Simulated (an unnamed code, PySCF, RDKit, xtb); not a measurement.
# Solving ZnAlSiH3F+, step by step, part 2 of 2

Given the formula ZnAlSiH3F+ (charge +1) and nothing else, which arrangement of the atoms is the most stable in the gas at 600 K, and what are its properties?

xtb, the unnamed code and PySCF; isolated molecules. Earlier steps stand in the parts before.

### 11 c375c at MP2/def2-TZVPP

Contents of input.yaml:

```yaml
crystal:
  periodic: [false, false, false]
  atoms:
    - {symbol: Al, position_ang: [-0.287689, 0.599699, -0.114921]}
    - {symbol: F, position_ang: [-0.825482, 1.655226, -1.285026]}
    - {symbol: Si, position_ang: [-1.190351, -1.316496, 1.138424]}
    - {symbol: Zn, position_ang: [2.141436, 1.499317, 0.222960]}
    - {symbol: H, position_ang: [-1.078670, -0.925651, 2.581734]}
    - {symbol: H, position_ang: [-2.601522, -1.482084, 0.663370]}
    - {symbol: H, position_ang: [-0.294823, -2.467244, 0.788580]}
basis:
  gaussian:
    orbitals: def2-TZVPP
correlation:
  method: mp2
  frozen_orbitals: {F: 1, H: 0, Si: 5, Zn: 5, Al: 5}
total_charge: 1
```

The run is started by

```bash
$ dft run input.yaml --threads 1 --pin off --max-ram 2610MiB --events-out events.jsonl --progress --plain --runs-dir runs
```

What it wrote (excerpt; [...] marks lines left out):

```text
Warning: RAYON_NUM_THREADS=1 ignored (pool sized by the plan → 1); use --threads N
Functional definition: HF
  name "HF"
[...]
1386 factors; integrals over basis functions are off by at most 8.8e-4 eV
[...]
mean field -65572.20646715 eV, -2409.7341412298 hartree, gradient 1.7e-6 eV, S^2 0.000000; 1 other end points of the search recorded, 0 dependent functions left out
16 core orbitals not correlated, not the lowest: weight in the atoms' cores, before any rotation towards them, 1.000 or more for the frozen orbitals, at most 0.000 for the correlated occupied ones
reference -65572.20646715 eV, -2409.7341412298 hartree; 18, 18 occupied and 187, 187 virtual orbitals, 1386 factors
second order -34.06359014 eV of doubles, -0.00000000 eV of singles
Total energy: -65606.27005729 eV, -2410.9859550782 hartree
```

It took 28 s on 1 thread of Intel Xeon at 2.50GHz (Skylake/Cascade Lake), shared host.

### 12 c383b at CCSD(T)/def2-SVP

Contents of input.yaml:

```yaml
crystal:
  periodic: [false, false, false]
  atoms:
    - {symbol: Al, position_ang: [-0.969348, 3.057994, -0.590072]}
    - {symbol: F, position_ang: [-1.981146, 4.348517, -0.791547]}
    - {symbol: Si, position_ang: [2.110263, -0.875965, 0.027594]}
    - {symbol: Zn, position_ang: [0.650234, 0.990152, -0.266703]}
    - {symbol: H, position_ang: [1.300600, -1.924867, 0.728145]}
    - {symbol: H, position_ang: [3.254202, -0.376426, 0.857277]}
    - {symbol: H, position_ang: [2.530754, -1.291487, -1.349741]}
basis:
  gaussian:
    orbitals: def2-SVP
total_charge: 1
correlation:
  method: ccsd_t
  frozen_orbitals: {F: 1, H: 0, Si: 5, Zn: 5, Al: 5}
```

The run is started by

```bash
$ dft run input.yaml --threads 1 --pin off --max-ram 2610MiB --events-out events.jsonl --progress --plain --runs-dir runs
```

What it wrote (excerpt; [...] marks lines left out):

```text
Warning: RAYON_NUM_THREADS=1 ignored (pool sized by the plan → 1); use --threads N
[... 2 set-up lines as earlier in the session ...]
[...]
907 factors; integrals over basis functions are off by at most 8.6e-4 eV
[...]
mean field -65556.86584692 eV, -2409.1703838345 hartree, gradient 2.6e-6 eV, S^2 0.000000; 2 other end points of the search recorded, 0 dependent functions left out
16 core orbitals not correlated, not the lowest: weight in the atoms' cores, before any rotation towards them, 1.000 or more for the frozen orbitals, at most 0.000 for the correlated occupied ones
reference -65556.86584692 eV, -2409.1703838345 hartree; 18, 18 occupied and 62, 62 virtual orbitals, 907 factors
second order -18.88943478 eV of doubles, -0.00000000 eV of singles
cycle   1  -18.32733275 eV  change    5.6e-1 eV  update   1.3e-1
[...]
cycle  11  -19.11626420 eV  change    1.2e-5 eV  update   6.5e-6
perturbative correction -0.50141286 eV, -0.0184265829 hartree
Total energy: -65576.48352398 eV, -2409.8913201693 hartree
```

It took 32 s on 1 thread of Intel Xeon at 2.50GHz (Skylake/Cascade Lake), shared host.

### 13 Free energies and the winner

Energies in kcal/mol from c375c; G adds the thermal terms to the CCSD(T)/def2-SVP + MP2/def2-TZVPP - MP2/def2-SVP energy. The columns left of the relaxed level are at the tight-binding geometries.

| label | SMILES | spin | GFN2-xTB | HF/STO-3G | r2SCAN-D4/def2-SVP | PBE-D3(BJ)/def2-SVP | HF/def2-SVP | MP2/def2-SVP | CCSD(T)/def2-SVP + MP2/def2-TZVPP - MP2/def2-SVP | G | share at equilibrium | T1 |
| --- | --- | --- | --- | --- | --- | --- | --- | --- | --- | --- | --- | --- |
| c375c | [F][Al]([SiH3])[Zn] ‡ | singlet | 0.0 | 0.0 | 0.0 | 0.0 | 0.0 | 0.0 | 0.0 | 0.0 | 97.1 % | 0.015 |
| c383b | [F][Al+][Zn][SiH3] | singlet | 11.5 | 33.5 | 0.3 | 2.3 | 1.2 | -1.3 | 2.7 | 4.2 | 2.9 % | 0.014 |
| c827b | [F][AlH][SiH2][Zn] ‡ | singlet | 1.0 | -4.1 | 4.4 | 3.5 | 4.4 | 1.3 | 8.5 | 12.2 | < 0.1 % | 0.014 |

‡ marks the bonded skeleton alone, with all bonds drawn single: no Lewis structure was assigned that passes a check against the bond lengths.

Lowest found: c375c, `[F][Al]([SiH3])[Zn]` ‡, a singlet of point group Cs. Bond lengths: Al1–F2 1.665 Å, Al1–Si3 2.461 Å, Al1–Zn4 2.612 Å, Si3–H5 1.499 Å, Si3–H6 1.498 Å, Si3–H7 1.500 Å. Angles: F2–Al1–Si3 137.1°, F2–Al1–Zn4 100.0°, Si3–Al1–Zn4 122.9°, Al1–Si3–H5 105.1°, Al1–Si3–H6 105.7°, Al1–Si3–H7 105.0°, H5–Si3–H6 113.8°, H5–Si3–H7 112.3°, H6–Si3–H7 113.8°.

```xyz
7

Al   -0.2877    0.5997   -0.1149
F    -0.8255    1.6552   -1.2850
Si   -1.1904   -1.3165    1.1384
Zn    2.1414    1.4993    0.2230
H    -1.0787   -0.9257    2.5817
H    -2.6015   -1.4821    0.6634
H    -0.2948   -2.4672    0.7886
```

‡ marks the bonded skeleton alone, with all bonds drawn single: no Lewis structure was assigned that passes a check against the bond lengths.

### 14 Density, orbitals and dipole (PBE0/def2-TZVPD)

Contents of input.yaml:

```yaml
basis:
  gaussian:
    orbitals: def2-TZVPD
crystal:
  periodic: [false, false, false]
  atoms:
    - {symbol: Al, position_ang: [-0.287689, 0.599699, -0.114921]}
    - {symbol: F, position_ang: [-0.825482, 1.655226, -1.285026]}
    - {symbol: Si, position_ang: [-1.190351, -1.316496, 1.138424]}
    - {symbol: Zn, position_ang: [2.141436, 1.499317, 0.222960]}
    - {symbol: H, position_ang: [-1.078670, -0.925651, 2.581734]}
    - {symbol: H, position_ang: [-2.601522, -1.482084, 0.663370]}
    - {symbol: H, position_ang: [-0.294823, -2.467244, 0.788580]}
total_charge: 1
hamiltonian:
  xc: {name: PBE0}
output: {forces: true, orbitals: {seedname: orbitals}}
```

The run is started by

```bash
$ dft run input.yaml --threads 1 --pin off --max-ram 2610MiB --events-out events.jsonl --progress --plain --runs-dir runs
```

What it wrote (excerpt; [...] marks lines left out):

```text
Warning: RAYON_NUM_THREADS=1 ignored (pool sized by the plan → 1); use --threads N
Functional definition: PBE0
  name "PBE0"
[...]
1477 factors; their error is unknown
[...]
mean field -65640.65792195 eV, -2412.2496857956 hartree, gradient 1.3e-5 eV, S^2 0.000000; 0 other end points of the search recorded, 0 dependent functions left out
[...]
reference -65640.65796334 eV, -2412.2496873168 hartree; 34, 34 occupied and 170, 170 virtual orbitals, 1477 factors
[...]
Atom 2 at    -1.190351    -1.316496     1.138424 Å, force    -0.073190    -0.193947     0.133837 eV/Å
Atom 3 at     2.141436     1.499317     0.222960 Å, force     0.122345     0.063235     0.001395 eV/Å
Atom 4 at    -1.078670    -0.925651     2.581734 Å, force    -0.027345    -0.082498    -0.306904 eV/Å
Atom 5 at    -2.601522    -1.482084     0.663370 Å, force     0.304528     0.034967     0.104022 eV/Å
Atom 6 at    -0.294823    -2.467244     0.788580 Å, force    -0.192429     0.244534     0.072339 eV/Å
Dipole moment:     0.527284    -0.192981     0.412674 e Å
```

Run time: 32 s. Hardware: 1 thread of Intel Xeon at 2.50GHz (Skylake/Cascade Lake), shared host; peak memory 0.6 GiB.

### 15 Frequencies after a tight-binding relaxation (GFN2-xTB)

Contents of start.xyz:

```xyz
7
c375c
Al    -0.287689     0.599699    -0.114921
F     -0.825482     1.655226    -1.285026
Si    -1.190351    -1.316496     1.138424
Zn     2.141436     1.499317     0.222960
H     -1.078670    -0.925651     2.581734
H     -2.601522    -1.482084     0.663370
H     -0.294823    -2.467244     0.788580
```

The run is started by

```bash
$ xtb start.xyz --gfn 2 --ohess tight --chrg 1
```

What it wrote (excerpt; [...] marks lines left out):

```text
[...]
         ::                     SUMMARY                     ::
         :::::::::::::::::::::::::::::::::::::::::::::::::::::
         :: total energy              -9.281871287124 Eh    ::
         :: gradient norm              0.000131175005 Eh/a0 ::
         :: HOMO-LUMO gap              2.556494046634 eV    ::
         ::.................................................::
         :: SCC energy                -9.327151455137 Eh    ::
         :: -> isotropic ES            0.142706682347 Eh    ::
         :: -> anisotropic ES         -0.010193299333 Eh    ::
         :: -> anisotropic XC         -0.005835324347 Eh    ::
         :: -> dispersion             -0.003333061007 Eh    ::
         :: repulsion energy           0.045280168013 Eh    ::
         :: add. restraining           0.000000000000 Eh    ::
         :: total charge               1.000000000000 e     ::
         :::::::::::::::::::::::::::::::::::::::::::::::::::::
[...]
          | TOTAL ENERGY               -9.281871287124 Eh   |
          | TOTAL ENTHALPY             -9.248720042275 Eh   |
          | TOTAL FREE ENERGY          -9.289490307504 Eh   |
          | GRADIENT NORM               0.000131143429 Eh/α |
[...]
```

### 16 Electronic excitations (TD-CAM-B3LYP/def2-SVPD)

An in-house driver calls PySCF's response routines at TD-CAM-B3LYP/def2-SVPD; it has no typed input.

What it wrote:

```text
coarse grid: 32920 points
cycle   1  E = -2412.2622956566  dE = -1.809e-01  |g| = 6.660e-01  |ddm| = 2.590e+00
cycle   2  E = -2412.1714773887  dE =  9.082e-02  |g| = 1.084e+00  |ddm| = 1.607e+00
cycle   3  E = -2412.3631220206  dE = -1.916e-01  |g| = 8.147e-02  |ddm| = 7.789e-01
cycle   4  E = -2412.3643843455  dE = -1.262e-03  |g| = 3.755e-02  |ddm| = 1.444e-01
cycle   5  E = -2412.3645810113  dE = -1.967e-04  |g| = 1.248e-02  |ddm| = 4.980e-02
cycle   6  E = -2412.3646135898  dE = -3.258e-05  |g| = 2.015e-03  |ddm| = 1.821e-02
cycle   7  E = -2412.3646151019  dE = -1.512e-06  |g| = 3.521e-04  |ddm| = 6.105e-03
final grid: 64576 points
cycle   8  E = -2412.3646868070  dE = -1.491e-07  |g| = 3.193e-04  |ddm| = 1.541e-03
cycle   9  E = -2412.3646868036  dE =  3.392e-09  |g| = 4.208e-04  |ddm| = 5.961e-04
cycle  10  E = -2412.3646868296  dE = -2.605e-08  |g| = 2.638e-05  |ddm| = 2.853e-04
cycle  11  E = -2412.3646868301  dE = -5.066e-10  |g| = 1.628e-05  |ddm| = 9.858e-05
converged SCF energy = -2412.3646868301

Static polarisability (au): isotropic 93.030, principal 63.118 73.030 142.944

Singlet excitations
state   eV       nm        f      main configurations
  1   4.4538    278.4   0.00559   H->L+1 0.97
  2   4.5959    269.8   0.92189   H->L 0.98
  3   5.6549    219.3   0.06557   H->L+2 0.94
  4   6.2071    199.7   0.06394   H-1->L 0.93
  5   6.3004    196.8   0.00414   H-2->L 0.96
  6   6.5049    190.6   0.00055   H-3->L 0.91
  7   6.7136    184.7   0.00826   H-1->L+1 0.58, H->L+3 0.29, H-3->L+1 0.09
  8   6.9591    178.2   0.33228   H->L+3 0.65, H-1->L+1 0.27

Triplet excitations (Tamm-Dancoff, eV): 2.6764 3.7321 4.6331
```

The roots found:

| excited state | energy (eV) | strength |
| --- | --- | --- |
| 1 | 4.454 | 0.0056 |
| 2 | 4.596 | 0.9219 |
| 3 | 5.655 | 0.0656 |
| 4 | 6.207 | 0.0639 |
| 5 | 6.300 | 0.0041 |
| 6 | 6.505 | 0.0006 |
| 7 | 6.714 | 0.0083 |
| 8 | 6.959 | 0.3323 |

### 17 NMR shieldings (GIAO PBE0/pcSseg-1)

An in-house driver calls PySCF's response routines at GIAO PBE0/pcSseg-1; it has no typed input.

What it wrote:

```text
coarse grid: 32920 points
cycle   1  E = -2411.8336637789  dE = -1.745e-01  |g| = 1.029e+00  |ddm| = 2.454e+00
cycle   2  E = -2411.4081937389  dE =  4.255e-01  |g| = 2.108e+00  |ddm| = 1.902e+00
cycle   3  E = -2411.9556462764  dE = -5.475e-01  |g| = 2.281e-01  |ddm| = 1.245e+00
cycle   4  E = -2411.9610948658  dE = -5.449e-03  |g| = 1.345e-01  |ddm| = 1.994e-01
cycle   5  E = -2411.9627001304  dE = -1.605e-03  |g| = 1.530e-02  |ddm| = 5.588e-02
cycle   6  E = -2411.9627609200  dE = -6.079e-05  |g| = 6.505e-03  |ddm| = 2.809e-02
cycle   7  E = -2411.9627680501  dE = -7.130e-06  |g| = 8.920e-04  |ddm| = 8.860e-03
final grid: 64576 points
cycle   8  E = -2411.9628806445  dE = -2.952e-08  |g| = 1.462e-03  |ddm| = 2.886e-03
cycle   9  E = -2411.9628802144  dE =  4.301e-07  |g| = 2.831e-03  |ddm| = 3.246e-03
cycle  10  E = -2411.9628809144  dE = -7.000e-07  |g| = 1.984e-04  |ddm| = 1.487e-03
cycle  11  E = -2411.9628809257  dE = -1.132e-08  |g| = 2.259e-05  |ddm| = 3.711e-04
cycle  12  E = -2411.9628809258  dE = -1.146e-10  |g| = 3.713e-06  |ddm| = 3.034e-05
converged SCF energy = -2411.9628809258

GIAO shielding tensors (ppm)
atom      isotropic    diamagn.    paramagn.     s11        s22        s33       span
  0 Al     385.261     792.015    -406.754    281.450    328.989    545.345    263.895
  1 F      215.013     468.008    -252.995     75.750    272.047    297.243    221.493
  2 Si     439.596     879.173    -439.577    426.707    430.580    461.501     34.794
  3 Zn    2425.469    2520.005     -94.536   2378.980   2384.878   2512.550    133.570
  4 H       26.967      27.422      -0.455     24.014     25.030     31.858      7.845
  5 H       26.712      27.082      -0.370     23.321     24.526     32.290      8.968
  6 H       26.958      27.845      -0.887     24.012     25.008     31.855      7.842
```

Isotropic shieldings (absolute, not shifts):

| atoms | shielding (ppm) |
| --- | --- |
| Al1 | 385.3 |
| F2 | 215.0 |
| Si3 | 439.6 |
| Zn4 | 2425.5 |
| H5 | 26.97 |
| H6 | 26.71 |
| H7 | 26.96 |

### 18 One electron fewer at the same geometry (PBE0/def2-TZVPD)

input.yaml: that of step 14 with these lines changed.

```diff
@@ -1,4 +1 @@
-basis:
-  gaussian:
-    orbitals: def2-TZVPD
 crystal:
@@ -13,5 +10,6 @@
     - {symbol: H, position_ang: [-0.294823, -2.467244, 0.788580]}
-total_charge: 1
-hamiltonian:
-  xc: {name: PBE0}
-output: {forces: true, orbitals: {seedname: orbitals}}
+basis:
+  gaussian: {orbitals: def2-TZVPD}
+total_charge: 2
+magnetization: {spin_polarized: true, initial_magnetization: 1}
+hamiltonian: {xc: pbe0}
```

The run is started by

```bash
$ dft run input.yaml --threads 1 --pin off --max-ram 2610MiB --events-out events.jsonl --progress --plain --runs-dir runs
```

What it wrote (excerpt; [...] marks lines left out):

```text
Warning: RAYON_NUM_THREADS=1 ignored (pool sized by the plan → 1); use --threads N
[... 2 set-up lines as earlier in the session ...]
[...]
1477 factors; their error is unknown
[...]
mean field -65626.42215051 eV, -2411.7265308445 hartree, gradient 2.4e-5 eV, S^2 0.766607; 0 other end points of the search recorded, 0 dependent functions left out
reference -65626.42219332 eV, -2411.7265324178 hartree; 34, 33 occupied and 170, 171 virtual orbitals, 1477 factors
Total energy: -65626.42219332 eV, -2411.7265324178 hartree
```

Wall time 42 s (1 thread of Intel Xeon at 2.50GHz (Skylake/Cascade Lake), shared host); peak memory 0.74 GiB.

Difference from the parent: 14.24 eV.

### 19 One electron more at the same geometry (PBE0/def2-TZVPD)

input.yaml: that of step 18 with these lines changed.

```diff
@@ -11,5 +11,10 @@
 basis:
-  gaussian: {orbitals: def2-TZVPD}
-total_charge: 2
-magnetization: {spin_polarized: true, initial_magnetization: 1}
-hamiltonian: {xc: pbe0}
+  gaussian:
+    orbitals: def2-TZVPD
+magnetization:
+  spin_polarized: true
+  initial_magnetization: 1
+hamiltonian:
+  xc: pbe0
+scf:
+  lower_state_search: off
```

The run is started by

```bash
$ dft run input.yaml --threads 1 --pin off --max-ram 2610MiB --events-out events.jsonl --progress --plain --runs-dir runs
```

What it wrote (excerpt; [...] marks lines left out):

```text
Warning: RAYON_NUM_THREADS=1 ignored (pool sized by the plan → 1); use --threads N
[... 2 set-up lines as earlier in the session ...]
[...]
1477 factors; their error is unknown
[...]
mean field -65646.74684681 eV, -2412.4734496572 hartree, gradient 2.4e-6 eV, S^2 0.757922; 0 other end points of the search recorded, 0 dependent functions left out
reference -65646.74689757 eV, -2412.4734515224 hartree; 35, 34 occupied and 169, 170 virtual orbitals, 1477 factors
Total energy: -65646.74689757 eV, -2412.4734515224 hartree
Checks for a lower state left out: stability, starts, cluster_reference, orbital_swaps, neighbouring_geometries, increment
```

Run time: 35 s. Hardware: 1 thread of Intel Xeon at 2.50GHz (Skylake/Cascade Lake), shared host; peak memory 0.64 GiB.

Parent less the species with the added electron: 6.09 eV.

### 20 The triplet at the same geometry (PBE0/def2-TZVPD)

Contents of input.yaml:

```yaml
crystal:
  periodic: [false, false, false]
  atoms:
    - symbol: Al
      position_ang: [-0.287689, 0.599699, -0.114921]
    - symbol: F
      position_ang: [-0.825482, 1.655226, -1.285026]
    - symbol: Si
      position_ang: [-1.190351, -1.316496, 1.138424]
    - symbol: Zn
      position_ang: [2.141436, 1.499317, 0.222960]
    - symbol: H
      position_ang: [-1.078670, -0.925651, 2.581734]
    - symbol: H
      position_ang: [-2.601522, -1.482084, 0.663370]
    - symbol: H
      position_ang: [-0.294823, -2.467244, 0.788580]
basis:
  gaussian:
    orbitals: def2-TZVPD
hamiltonian:
  xc: pbe0
magnetization:
  spin_polarized: true
  initial_magnetization: 2
total_charge: 1
```

The run is started by

```bash
$ dft run input.yaml --threads 1 --pin off --max-ram 2610MiB --events-out events.jsonl --progress --plain --runs-dir runs
```

What it wrote (excerpt; [...] marks lines left out):

```text
Warning: RAYON_NUM_THREADS=1 ignored (pool sized by the plan → 1); use --threads N
[... 2 set-up lines as earlier in the session ...]
[...]
1477 factors; their error is unknown
[...]
mean field -65637.99823635 eV, -2412.1519441527 hartree, gradient 2.7e-5 eV, S^2 2.006254; 2 other end points of the search recorded, 0 dependent functions left out
reference -65637.99828003 eV, -2412.1519457580 hartree; 35, 33 occupied and 169, 171 virtual orbitals, 1477 factors
Total energy: -65637.99828003 eV, -2412.1519457580 hartree
```

It took 54 s on 1 thread of Intel Xeon at 2.50GHz (Skylake/Cascade Lake), shared host; peak memory 0.75 GiB.

It lies 2.66 eV above the singlet.

### 21 Outcome

What follows sums up all 2 parts.

| quantity | value |
| --- | --- |
| lowest structure found | [F][Al]([SiH3])[Zn] ‡, singlet, Cs |
| next finalist | [F][Al+][Zn][SiH3], singlet, 4.2 kcal/mol higher in G |
| share at equilibrium, among the finalists | 97.1 % |
| funnel | 74 starts, 51 minima at GFN2-xTB, 19 screening runs, 4 rescued, 6 relaxed, 3 ranked |
| harmonic wavenumbers, lowest and highest (PBE-D3(BJ)/def2-SVP) | 25 and 2215 cm⁻¹ |
| rotational constants, same geometry | 0.1202, 0.03761, 0.02895 cm⁻¹ |
| HOMO energy (PBE0/def2-TZVPD) | -12.39 eV |
| LUMO energy (PBE0/def2-TZVPD) | -7.79 eV |
| HOMO–LUMO gap (PBE0/def2-TZVPD) | 4.60 eV |
| lowest excitation (TD-CAM-B3LYP/def2-SVPD) | 4.45 eV (f = 0.006) |
| strongest of the states computed, same level | 4.60 eV (f = 0.922) |
| lowest triplet excitation, same level, Tamm-Dancoff | 2.68 eV |
| vertical ionisation energy | 14.24 eV |
| vertical recombination energy (electron added) | 6.09 eV |
| vertical triplet less singlet | +2.66 eV |

In words: The search ends on `[F][Al]([SiH3])[Zn]` ‡. Among the finalists first place is clear (4.2 kcal/mol); structures outside the list aren't covered. r2SCAN-D4/def2-SVP, PBE-D3(BJ)/def2-SVP and HF/def2-SVP already put its bonding pattern lowest among the structures in one piece; GFN2-xTB favours the singlet [F][AlH]([SiH2])[Zn] ‡ (c284a, not a finalist); HF/STO-3G favours the singlet [F][AlH][SiH2][Zn] ‡; MP2/def2-SVP favours the singlet [F][Al+][Zn][SiH3]. 12 minima inside the window were never screened. The search is not exhaustive (a finite list of starts, one conformer a finalist), so a lower isomer can't be ruled out. Patterns outside the rules of the enumeration were met only by chance.

‡ marks the bonded skeleton alone, with all bonds drawn single: no Lewis structure was assigned that passes a check against the bond lengths.
